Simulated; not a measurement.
# Nb2C3: from a guess to a relaxed structure, part 4 of 4

Aim: relax a trial structure of Nb2C3 and see where it ends.

DFT PBE, scalar-relativistic, plane waves, PAW. The steps go on from the part before.

## (6) Final relaxation

The end of the coarse run is made exact in the group found at a tolerance of 0.06 Å and reduced to its primitive cell.

input.yaml

```yaml
crystal:
  lattice:
    - [5.4413646992, 0.0, 0.0]
    - [-2.7206823496, 4.7123600607, 0.0]
    - [0.0, 0.0, 2.9738043668]
  atoms:
    - { symbol: Nb, position: [0.3333333333, 0.6666666667, 0.5] }
    - { symbol: Nb, position: [0.6666666667, 0.3333333333, 0.5] }
    - { symbol: C, position: [0.5, 0.0, 0.0] }
    - { symbol: C, position: [0.0, 0.5, 0.0] }
    - { symbol: C, position: [0.5, 0.5, 0.0] }
basis:
  ecutwfc: 420
kpoints:
  mp_grid: { grid: [12, 12, 12] }
hamiltonian:
  xc: pbe
scf:
  occupations: { method: gaussian, width: 0.1 }
output:
  forces: true
  stress: true
  eigenvalues: true
relax:
  adjacent_minimum: "off"
  f_tol: 0.01
  max_steps: 80
  cell: { stress_tol: 0.05 }
```

Run with:

```console
dft run input.yaml --threads 1 --pin off --max-ram 2560MiB --backend cpu --events-out ev --progress --plain --runs-dir out
```

Log:

```text
Warning: RAYON_NUM_THREADS=1 ignored (pool sized by the plan → 1); use --threads N
Engine: dft, x86_64-unknown-linux-gnu
Pseudopotentials: kind: paw
Pseudopotential: Nb, paw, valence charge 13, recommended cutoff 420 eV (normal), Nb.paw
Pseudopotential: C, paw, valence charge 4, recommended cutoff 420 eV (normal), C.paw
Functional definition: PBE
  parameter kappa = 0.804
  parameter beta = 0.06672455060314922
  exchange = pbe_x(kappa = kappa, mu = beta*pi^2/3)
  correlation = pbe_c(beta = beta)
Crystal: 5 atoms, lattice volume = 76.253 Å³
Basis set: ecut = 420 eV, 1491 PW (Γ), exchange–correlation on 80×80×40 points (8 copies of the dense FFT grid, shifted against one another)
Bands: 24, of which v1, the nominal top of the filled ones, is band 19 counted from 1 (18 counted from 0)
Symmetry: 24 space group operations
Space group: P6/mmm (ITA 191), of the structure as read, at distance tolerance 4.2e-5 Å
k-points: 133 of 1728
Non-local potential: Nb, projectors of the file, l = 0: 3, l = 1: 2, l = 2: 2, l = 3: 1
Non-local potential: C, projectors of the file, l = 0: 2, l = 1: 2, l = 2: 1
PAW form: soft (Blöchl's): semilocal exchange-correlation on the pseudo side does not see the compensation charge
PAW one-centre angular grid: Nb, 590 points (default); XC on 64 Gauss nodes
PAW one-centre angular grid: C, 110 points (default); XC on 64 Gauss nodes
Initial density: superposition of atomic densities (neutral atoms: chi_scale 0, normalization atom), corrected by the library's trained network
Initial wavefunctions: pseudopotential atomic-orbital guess
Functional: x = pbe(κ = 0.804, μ = 0.2195149727645171), c = pbe(β = 0.06672455060314922)
SCF iter   1: F=—  HF=-9855.140779 eV  |F-HF|=—  |Δ(HF+E_count)|=         —  Δρ=8.18e-3  dr2=3.42e-2  ethr=1.77e-3  ⟨swp⟩=6.3  Hψ=14830  notcnv=0
preconditioner: auto → LDOS  [metal: Δε(μ)=0.022 eV  Ē_g=7.078 eV  σ=0.100 eV  W_gap=0.13  n_scr=14 (ndim 8)  ℏωp=19.9 eV  f_vac=0.136  D(μ)=2.67/eV (n_scr^D=26)  β→1.0]
SCF iter   2: F=—  HF=-9855.144851 eV  |F-HF|=—  |Δ(HF+E_count)|=   4.07e-3  Δρ=1.84e-3  dr2=1.81e-3  ethr=8.99e-5  ⟨swp⟩=2.0  Hψ=6055  notcnv=0  defer=5
SCF iter   3: F=—  HF=-9855.145153 eV  |F-HF|=—  |Δ(HF+E_count)|=   3.02e-4  Δρ=3.00e-4  dr2=6.26e-5  ethr=4.77e-6  ⟨swp⟩=2.0  Hψ=4550  notcnv=0  defer=5
SCF iter   4: F=—  HF=-9855.145264 eV  |F-HF|=—  |Δ(HF+E_count)|=   1.11e-4  Δρ=9.32e-5  dr2=8.07e-6  ethr=1.65e-7  ⟨swp⟩=2.5  Hψ=4751  notcnv=0  defer=5
SCF iter   5: F=—  HF=-9855.145265 eV  |F-HF|=—  |Δ(HF+E_count)|=   8.91e-7  Δρ=2.50e-5  dr2=4.90e-7  ethr=2.12e-8  ⟨swp⟩=2.7  Hψ=6168  notcnv=0  defer=5
SCF iter   6: F=-9855.145265 eV  HF=-9855.145265 eV  |F-HF|=1.52e-8  |Δ(HF+E_count)|=   1.81e-7  Δρ=4.46e-6  dr2=1.21e-8  ethr=2.63e-10  ⟨swp⟩=8.6  Hψ=15013  notcnv=0
SCF 1 converged in 6 iterations: F = -9855.145265 eV  dr2 = 1.21e-8
relax step   1: F+E_penalty+E_count = -9855.14526478 eV  Δ(F+E_penalty+E_count) = +0.000e0 eV  max|allowed force component| = 9.252e-18 eV/Å  Δτ_max = 0.0000 Å  P = +0.568 GPa  Ω = 76.253 Å³  (6 SCF iters, dr2 threshold 1.00e-7 eV, accepted)
Crystal: 5 atoms, lattice volume = 76.989 Å³
Basis set: ecut = 420 eV, 1527 PW (Γ), exchange–correlation on 80×80×40 points (8 copies of the dense FFT grid, shifted against one another)
Initial density: handed on by an earlier stage of this run
Initial wavefunctions: those handed on with the density
iter 1 solved again at ethr=2.72e-6 eV; its pass at ethr=3.10e-3 eV (dr2=1.03e-3 eV) is discarded
SCF iter   1: F=—  HF=-9855.143311 eV  |F-HF|=—  |Δ(HF+E_count)|=         —  Δρ=1.61e-3  dr2=1.12e-3  ethr=2.72e-6  ⟨swp⟩=2.4  Hψ=21244  notcnv=0
preconditioner: auto → LDOS  [metal: Δε(μ)=0.014 eV  Ē_g=7.062 eV  σ=0.100 eV  W_gap=0.08  n_scr=14 (ndim 8)  ℏωp=19.8 eV  f_vac=0.138  D(μ)=2.17/eV (n_scr^D=8)  β→1.0]
SCF iter   2: F=—  HF=-9855.143178 eV  |F-HF|=—  |Δ(HF+E_count)|=   1.33e-4  Δρ=4.18e-4  dr2=1.19e-4  ethr=2.72e-6  ⟨swp⟩=2.1  Hψ=4989  notcnv=0
SCF iter   3: F=—  HF=-9855.143202 eV  |F-HF|=—  |Δ(HF+E_count)|=   2.38e-5  Δρ=1.14e-4  dr2=1.23e-5  ethr=3.13e-7  ⟨swp⟩=2.0  Hψ=4971  notcnv=0
SCF iter   4: F=—  HF=-9855.143200 eV  |F-HF|=—  |Δ(HF+E_count)|=   1.28e-6  Δρ=4.18e-5  dr2=1.61e-6  ethr=3.24e-8  ⟨swp⟩=2.0  Hψ=4650  notcnv=0
SCF iter   5: F=-9855.143200 eV  HF=-9855.143200 eV  |F-HF|=1.77e-9  |Δ(HF+E_count)|=   1.70e-7  Δρ=7.32e-6  dr2=5.96e-8  ethr=1.32e-9  ⟨swp⟩=6.3  Hψ=14493  notcnv=0
SCF 2 converged in 5 iterations: F = -9855.143200 eV  dr2 = 5.96e-8
relax step   2: F+E_penalty+E_count = -9855.14320026 eV  Δ(F+E_penalty+E_count) = +2.065e-3 eV  max|allowed force component| = 1.388e-17 eV/Å  Δτ_max = 0.0000 Å  P = +0.021 GPa  Ω = 76.989 Å³  energy of the carried Pulay correction = -8.503e-4 eV  (5 SCF iters, dr2 threshold 5.00e-7 eV, rejected (line search))
Crystal: 5 atoms, lattice volume = 76.720 Å³
Basis set: ecut = 420 eV, 1515 PW (Γ), exchange–correlation on 80×80×40 points (8 copies of the dense FFT grid, shifted against one another)
iter 1 solved again at ethr=7.87e-7 eV; its pass at ethr=3.10e-3 eV (dr2=2.99e-4 eV) is discarded
SCF iter   1: F=—  HF=-9855.147188 eV  |F-HF|=—  |Δ(HF+E_count)|=         —  Δρ=8.71e-4  dr2=3.09e-4  ethr=7.87e-7  ⟨swp⟩=2.5  Hψ=21024  notcnv=0
preconditioner: auto → LDOS  [metal: Δε(μ)=0.005 eV  Ē_g=7.069 eV  σ=0.100 eV  W_gap=0.03  n_scr=14 (ndim 8)  ℏωp=19.9 eV  f_vac=0.134  D(μ)=2.30/eV (n_scr^D=14)  β→1.0]
SCF iter   2: F=—  HF=-9855.147153 eV  |F-HF|=—  |Δ(HF+E_count)|=   3.51e-5  Δρ=1.98e-4  dr2=3.16e-5  ethr=7.87e-7  ⟨swp⟩=2.2  Hψ=5262  notcnv=0
SCF iter   3: F=—  HF=-9855.147201 eV  |F-HF|=—  |Δ(HF+E_count)|=   4.77e-5  Δρ=3.32e-5  dr2=5.83e-7  ethr=8.32e-8  ⟨swp⟩=2.0  Hψ=5242  notcnv=0
SCF iter   4: F=—  HF=-9855.147201 eV  |F-HF|=—  |Δ(HF+E_count)|=   2.08e-7  Δρ=5.03e-6  dr2=2.36e-8  ethr=1.53e-9  ⟨swp⟩=2.7  Hψ=6197  notcnv=0
SCF iter   5: F=—  HF=-9855.147201 eV  |F-HF|=—  |Δ(HF+E_count)|=   2.32e-8  Δρ=2.19e-6  dr2=4.72e-9  ethr=6.22e-11  ⟨swp⟩=2.1  Hψ=4852  notcnv=0
SCF iter   6: F=—  HF=-9855.147201 eV  |F-HF|=—  |Δ(HF+E_count)|=  7.20e-10  Δρ=4.46e-7  dr2=1.72e-10  ethr=1.24e-11  ⟨swp⟩=2.1  Hψ=4638  notcnv=0
SCF iter   7: F=-9855.147201 eV  HF=-9855.147201 eV  |F-HF|=7.28e-12  |Δ(HF+E_count)|=  5.09e-11  Δρ=1.17e-7  dr2=8.64e-12  ethr=1.00e-12  ⟨swp⟩=5.7  Hψ=13325  notcnv=0
SCF 3 converged in 7 iterations: F = -9855.147201 eV  dr2 = 8.64e-12
relax step   3: F+E_penalty+E_count = -9855.14720108 eV  Δ(F+E_penalty+E_count) = -1.936e-3 eV  max|allowed force component| = 3.701e-17 eV/Å  Δτ_max = 0.0000 Å  P = -0.053 GPa  Ω = 76.720 Å³  energy of the carried Pulay correction = -5.587e-4 eV  (7 SCF iters, accepted)
Crystal: 5 atoms, lattice volume = 76.703 Å³
iter 1 solved again at ethr=8.93e-9 eV; its pass at ethr=3.10e-3 eV (dr2=3.39e-6 eV) is discarded
SCF iter   1: F=—  HF=-9855.147171 eV  |F-HF|=—  |Δ(HF+E_count)|=         —  Δρ=5.82e-5  dr2=3.25e-6  ethr=8.93e-9  ⟨swp⟩=2.2  Hψ=17859  notcnv=0
preconditioner: auto → LDOS  [metal: Δε(μ)=0.004 eV  Ē_g=7.072 eV  σ=0.100 eV  W_gap=0.02  n_scr=14 (ndim 8)  ℏωp=19.9 eV  f_vac=0.135  D(μ)=2.29/eV (n_scr^D=14)  β→1.0]
SCF iter   2: F=—  HF=-9855.147228 eV  |F-HF|=—  |Δ(HF+E_count)|=   5.66e-5  Δρ=2.61e-5  dr2=4.51e-7  ethr=8.54e-9  ⟨swp⟩=2.0  Hψ=4648  notcnv=0
SCF iter   3: F=—  HF=-9855.147228 eV  |F-HF|=—  |Δ(HF+E_count)|=   9.77e-9  Δρ=7.39e-6  dr2=5.45e-8  ethr=1.19e-9  ⟨swp⟩=2.0  Hψ=4648  notcnv=0
SCF iter   4: F=-9855.147228 eV  HF=-9855.147228 eV  |F-HF|=1.03e-9  |Δ(HF+E_count)|=   6.50e-9  Δρ=1.56e-6  dr2=2.57e-9  ethr=8.17e-11  ⟨swp⟩=4.3  Hψ=10446  notcnv=0
SCF 4 converged in 4 iterations: F = -9855.147228 eV  dr2 = 2.57e-9
relax step   4: F+E_penalty+E_count = -9855.14722804 eV  Δ(F+E_penalty+E_count) = -2.696e-5 eV  max|allowed force component| = 6.939e-18 eV/Å  Δτ_max = 0.0000 Å  P = +0.002 GPa  Ω = 76.703 Å³  energy of the carried Pulay correction = -5.371e-4 eV  (4 SCF iters, dr2 threshold 3.10e-8 eV, accepted)
Initial wavefunctions: pseudopotential atomic-orbital guess (no wavefunctions were taken with the density)
iter 1 solved again at ethr=8.06e-8 eV; its pass at ethr=3.10e-3 eV (dr2=3.06e-5 eV) is discarded
SCF iter   1: F=—  HF=-9855.147736 eV  |F-HF|=—  |Δ(HF+E_count)|=         —  Δρ=2.88e-5  dr2=9.39e-8  ethr=8.06e-8  ⟨swp⟩=4.1  Hψ=25278  notcnv=0
SCF iter   2: F=—  HF=-9855.147797 eV  |F-HF|=—  |Δ(HF+E_count)|=   6.17e-5  Δρ=5.05e-6  dr2=1.87e-8  ethr=2.47e-10  ⟨swp⟩=2.9  Hψ=6317  notcnv=0
SCF iter   3: F=—  HF=-9855.147797 eV  |F-HF|=—  |Δ(HF+E_count)|=   2.58e-9  Δρ=1.84e-6  dr2=3.05e-9  ethr=4.92e-11  ⟨swp⟩=2.3  Hψ=5178  notcnv=0
SCF iter   4: F=—  HF=-9855.147797 eV  |F-HF|=—  |Δ(HF+E_count)|=  4.42e-10  Δρ=4.64e-7  dr2=1.76e-10  ethr=8.04e-12  ⟨swp⟩=2.0  Hψ=4336  notcnv=0
SCF iter   5: F=-9855.147797 eV  HF=-9855.147797 eV  |F-HF|=5.46e-12  |Δ(HF+E_count)|=  3.27e-11  Δρ=7.85e-8  dr2=5.48e-12  ethr=1.00e-12  ⟨swp⟩=5.9  Hψ=13361  notcnv=0
SCF 5 converged in 5 iterations: F = -9855.147797 eV  dr2 = 5.48e-12
relax step   5: F+E_penalty+E_count = -9855.14779720 eV  Δ(F+E_penalty+E_count) = -5.692e-4 eV  max|allowed force component| = 3.469e-18 eV/Å  Δτ_max = 0.0000 Å  P = +0.012 GPa  Ω = 76.703 Å³  stress off target by 1.63e-2 GPa  SCF on the basis re-selected at this cell (its energy is not comparable with the rows above)  (5 SCF iters)
basis re-selected at this cell: Δ(F+E_penalty+E_count) = -5.692e-4 eV, ΔP = +0.010 GPa vs the last step (what re-selecting the basis moved, of the pressure what is left beyond the Pulay correction that the steps carried, after the strain that the cell walked since its last selection, with what the two solves' SCF thresholds leave and, on support functions, any second-order correction that the steps lacked; it is no measure of the basis error at this ecutwfc). This SCF's stress stands 1.63e-2 GPa from its target on what of the cell is left free (relax.cell.stress_tol is 5.00e-2 GPa) and its largest allowed force component is 3.47e-18 eV/Å (relax.f_tol is 1.00e-2 eV/Å): within both
SCF converged after 5 iterations
Free energy (F): -9855.147797 eV
Harris-Foulkes:  -9855.147797 eV  (|F-HF|=5.46e-12)
Internal energy: -9855.136365 eV  (E = F + TS)
E sigma→0 (E₀):  -9855.142081 eV
Entropy (-TS):   -0.011432 eV (-2.286 meV/atom)
Fermi energy:    9.645145 eV
--- Per-component energies (eV) ---
  E_band       = -324.918418
  E_kinetic    = 1046.960932
  E_local      = -2969.343628  (includes V_loc(G=0)·N_el)
  E_nonlocal   = 316.160057
  E_hartree    = 1056.990283
  E_xc         = -493.780445
  E_vxc        = -602.417264  (∫ρ·V_xc dr)
  E_paw        = -6440.676621  (= ΣΔE_a)
  E_vpaw       = -230.259116  (= ΣTr[D̂ρ^β])
  E_aug_tail   = 0.000028  (compensation charges beyond the density's cutoff)
  E_ewald      = -2371.446969
  E_smearing   = -0.011432  (= −TS)
  E_closure    = 0.000000  (closes the sum)
  Σ components = -9855.147797   (vs F -9855.147797, Δ=0.00e0)
--- Forces (eV/Å), atoms counted from 1 ---
  atom   1  Nb     0.00000000     0.00000000    -0.00000000
  atom   2  Nb     0.00000000     0.00000000     0.00000000
  atom   3  C      0.00000000     0.00000000    -0.00000000
  atom   4  C      0.00000000    -0.00000000     0.00000000
  atom   5  C      0.00000000     0.00000000     0.00000000
  max |Σ_I F_I| component: 2.31e-18 eV/Å
--- Stress (GPa, compression-positive) ---
        0.016295       0.000000       0.000000
        0.000000       0.016295       0.000000
        0.000000       0.000000       0.003520
  P = ⅓ Tr σ = 0.0120 GPa (0.120 kbar)
--- Band table (eV; the first three rows and the last of 133) ---
  k-point 0: bands = ["-45.0686", "-45.0120", "-21.4138", "-21.4138", "-21.0843", "-21.0843", "-20.8119", "-20.7160", "-2.1788", "0.9370", "0.9370", "3.3247", "6.2145", "6.2145", "7.0354", "7.0354", "7.5335", "9.9825", "9.9825", "10.6084", "11.4418", "11.5130", "11.5130", "12.0270"]
  k-point 1: bands = ["-45.0634", "-45.0068", "-21.4055", "-21.4055", "-21.0770", "-21.0770", "-20.8713", "-20.7725", "-2.0300", "0.8710", "0.8710", "3.5600", "6.2342", "6.2342", "6.9146", "6.9146", "7.5284", "9.3568", "9.3568", "10.5370", "11.4907", "11.7791", "11.7791", "12.8505"]
  k-point 2: bands = ["-45.0491", "-44.9926", "-21.3827", "-21.3827", "-21.0573", "-21.0573", "-21.0307", "-20.9243", "-1.6093", "0.6874", "0.6874", "4.2293", "6.2066", "6.2066", "6.6654", "6.6654", "7.3409", "8.5791", "8.5791", "10.5849", "11.6283", "12.4334", "12.4334", "13.9817"]
  k-point 132: bands = ["-44.9620", "-44.9620", "-21.5797", "-21.5797", "-21.3150", "-21.1329", "-21.1329", "-20.9469", "-0.2611", "0.2339", "0.2339", "5.5764", "5.5764", "6.0598", "6.0628", "6.5143", "6.5143", "8.5824", "10.7486", "10.7486", "11.3562", "11.8101", "11.8101", "12.6960"]
--- Relaxed structure (4 steps of the walk, 3 accepted, 1 SCFs on fresh bases) ---
  F+E_penalty+E_count = -9855.14779720 eV   max|allowed force component| = 3.469e-18 eV/Å   (the final SCF, on the basis selected at the relaxed cell)
  cell:  # Å, volume = 76.7035 Å³
    - [5.464795473112089, 0.0, 0.0]
    - [-2.7323977365560443, 4.732651706201269, 0.0]
    - [0.0, 0.0, 2.9657635314158415]
  atoms:
    - { symbol: Nb, position: [0.33333333333333326, 0.6666666666666666, 0.49999999999999994] }
    - { symbol: Nb, position: [0.6666666666666666, 0.33333333333333326, 0.49999999999999994] }
    - { symbol: C, position: [0.49999999999999994, 9.073298156947683e-37, 0.0] }
    - { symbol: C, position: [-2.7755575615628914e-17, 0.4999999999999999, 0.0] }
    - { symbol: C, position: [0.4999999999999999, 0.4999999999999999, 0.0] }
```

Wall time 64 s (1 thread of AMD EPYC (Zen 3), shared host); peak memory 0.51 GiB.

Relaxation path:

```csv
step,energy from step 1 (eV/cell),largest force component (eV/Å),pressure (GPa),volume (Å³)
1,0.0000,0.0000,0.57,76.25
2,0.0021,0.0000,0.02,76.99
3,-0.0019,0.0000,-0.05,76.72
4,-0.0020,0.0000,0.00,76.70
5,-0.0025,0.0000,0.01,76.70
```

Step 1 is the start. Step 5 repeats the geometry before it on a plane-wave basis chosen anew for that cell, so its energy need not be comparable with the rows above. Step 2 was tried and not accepted.

|  | before | after | change |
| --- | --- | --- | --- |
| a (Å) | 5.441 | 5.465 | +0.4 % |
| b (Å) | 5.441 | 5.465 | +0.4 % |
| c (Å) | 2.974 | 2.966 | -0.3 % |
| volume (Å³/atom) | 15.25 | 15.34 | +0.6 % |
| shortest distance (Å) | 2.163 | 2.165 | +0.1 % |
| space group (0.01 Å) | P6/mmm | P6/mmm | same |

The run keeps the 24 symmetry operations of the start, so it could not have lowered the symmetry.

## (7) Changing settings: lower_state_search off

input.yaml

```yaml
crystal:
  lattice:
    - [5.4647954731, 0.0, 0.0]
    - [-2.7323977366, 4.7326517062, 0.0]
    - [0.0, 0.0, 2.9657635314]
  atoms:
    - { symbol: Nb, position: [0.3333333333, 0.6666666667, 0.5] }
    - { symbol: Nb, position: [0.6666666667, 0.3333333333, 0.5] }
    - { symbol: C, position: [0.5, 0.0, 0.0] }
    - { symbol: C, position: [0.0, 0.5, 0.0] }
    - { symbol: C, position: [0.5, 0.5, 0.0] }
basis:
  ecutwfc: 420
kpoints:
  mp_grid: { grid: [12, 12, 12] }
hamiltonian:
  xc: pbe
scf:
  occupations: { method: gaussian, width: 0.1 }
  lower_state_search: "off"
output:
  forces: true
  eigenvalues: true
  stress: true
```

Run with:

```console
dft run input.yaml --threads 1 --pin off --max-ram 2560MiB --backend cpu --events-out ev --progress --plain --runs-dir out
```

Log, shortened:

```text
Warning: RAYON_NUM_THREADS=1 ignored (pool sized by the plan → 1); use --threads N
[...]
Pseudopotentials: kind: paw
Pseudopotential: Nb, paw, valence charge 13, recommended cutoff 420 eV (normal), Nb.paw
Pseudopotential: C, paw, valence charge 4, recommended cutoff 420 eV (normal), C.paw
Functional definition: PBE
[...]
Crystal: 5 atoms, lattice volume = 76.703 Å³
[...]
  atom   2  Nb     0.00000000    -0.00000000     0.00000000
  atom   3  C     -0.00000000     0.00000000     0.00000000
  atom   4  C      0.00000000     0.00000000     0.00000000
  atom   5  C      0.00000000     0.00000000     0.00000000
[...]
--- Stress (GPa, compression-positive) ---
        0.016435      -0.000000       0.000000
       -0.000000       0.016435       0.000000
        0.000000       0.000000       0.003660
  P = ⅓ Tr σ = 0.0122 GPa (0.122 kbar)
--- Band table (eV; the first three rows and the last of 133) ---
[... band rows left out ...]
[...]
```

It took 12 s on 1 thread of AMD EPYC (Zen 3), shared host; peak memory 0.48 GiB.

```csv
run,ending,energy change,pressure (GPa),gap (eV),force (eV/Å),cycles,time
step 6,converged,0,0.0,0.00,0.00,-,64 s
variant,converged,0.0 meV/atom,0.0,0.00,0.00,6,12 s
```

The changed input (search for lower states) leaves the energy the same to the digits printed.

## (8) Results

This closing draws on all 4 parts. Changes of volume or cell count from the first structure of part 1.

| quantity | value |
| --- | --- |
| symmetry at the end (tolerance 0.05 Å) | space group P6/mmm (No. 191) |
| conventional cell | a = 5.465 Å, b = 5.465 Å, c = 2.966 Å, α = 90.00°, β = 90.00°, γ = 120.00° |
| volume | 15.34 Å³/atom |
| energy over the elements | +0.45 eV/atom |
| gap on the mesh | none (metal) |

**Reading.** The space group P6/mmm (No. 191) is kept, and the volume per atom shrinks by 8.7 % from the first guess. The formation energy is positive, so the separate elements lie lower. No finished test with a distortion of lower symmetry is shown, so the end may be a saddle point. Other magnetic orders were not searched.
